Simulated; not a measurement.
## C₃H₇AsO, SMILES CC[As]1CO1: energies of removing a hydrogen

Run with the Python package of the program (0.2.0).

`bde_c3h7aso.py`
```python
'''X-H bond energies and deprotonation of C3H7AsO without relaxation.'''

from dataclasses import dataclass
import logging
import sys

import dft as az
from ase import Atoms

logging.basicConfig(stream=sys.stdout, format='%(levelname)s %(message)s')
log = logging.getLogger('dft_job')
log.setLevel(logging.INFO)


@dataclass
class Settings:
    basis_set: str = 'cc-pVDZ'
    functional: str = 'PBE0'
    dispersion: str = 'd4'


cfg = Settings()


def energy_of(molecule, charge=0, unpaired=0):
    calc = (
        molecule.calculation()
        .basis(gaussian=cfg.basis_set)
        .functional(cfg.functional, dispersion=cfg.dispersion)
    )
    if charge:
        calc = calc.charge(charge)
    if unpaired:
        calc = calc.spin('collinear', total=unpaired)
    return calc.run().report['free_energy_ev']

def without(molecule, index):
    rest = az.Crystal.molecule()
    for i, site in enumerate(molecule.cartesian_sites):
        if i != index:
            rest = rest.atom(site.symbol, site.position_ang)
    return rest

atoms = Atoms(['C', 'C', 'As', 'C', 'O', 'H', 'H', 'H', 'H', 'H', 'H', 'H'], positions=[
    (-1.6536, -1.0792, 0.1385),
    (-0.4512, -0.3251, -0.3547),
    (0.3246, 0.7049, 1.1198),
    (2.0963, 1.0576, 0.1834),
    (1.0767, 1.9908, -0.0634),
    (-2.4446, -0.2775, 0.4901),
    (-1.4232, -1.7344, 0.9531),
    (-2.1114, -1.5916, -0.7179),
    (0.2843, -1.0571, -0.6836),
    (-0.7088, 0.3693, -1.1597),
    (2.8425, 1.4434, 0.8277),
    (2.2454, 0.4438, -0.6994),
])
molecule = az.Crystal.molecule_from_ase(atoms)

whole = energy_of(molecule, 0)
hydrogen = energy_of(az.Crystal.molecule().atom('H', (0, 0, 0)), 0, 1)
log.info(f'E(molecule) = {whole:.5f} eV, E(H) = {hydrogen:.5f} eV')
for index in [7, 9, 11]:
    radical = energy_of(without(molecule, index), 0, 1)
    log.info(f'H{index}: homolysis {96.485332 * (radical + hydrogen - whole):.1f} kJ/mol')
    anion = energy_of(without(molecule, index), -1)
    log.info(f'H{index}: loss of a proton {96.485332 * (anion - whole):.1f} kJ/mol')
```

```console
$ python bde_c3h7aso.py
INFO E(molecule) = -66098.30065 eV, E(H) = -13.61358 eV
INFO H7: homolysis 453.9 kJ/mol
INFO H7: loss of a proton 1760.8 kJ/mol
INFO H9: homolysis 457.1 kJ/mol
INFO H9: loss of a proton 1711.6 kJ/mol
INFO H11: homolysis 437.2 kJ/mol
INFO H11: loss of a proton 1714.7 kJ/mol
```

These settings explore the input space; basis and method may be short of convergence. The geometry is a force-field or estimated start, not a minimum of this method, and the basis set is short of its limit. All parts are taken at fixed geometry, without zero-point energy. Anions want diffuse functions, which this basis lacks. Finished in 59 s on 1 thread of Arm Neoverse V1 (shared host), peak memory 0.44 GiB.

(Lines on the test bed's own set-up are left out of the output.)
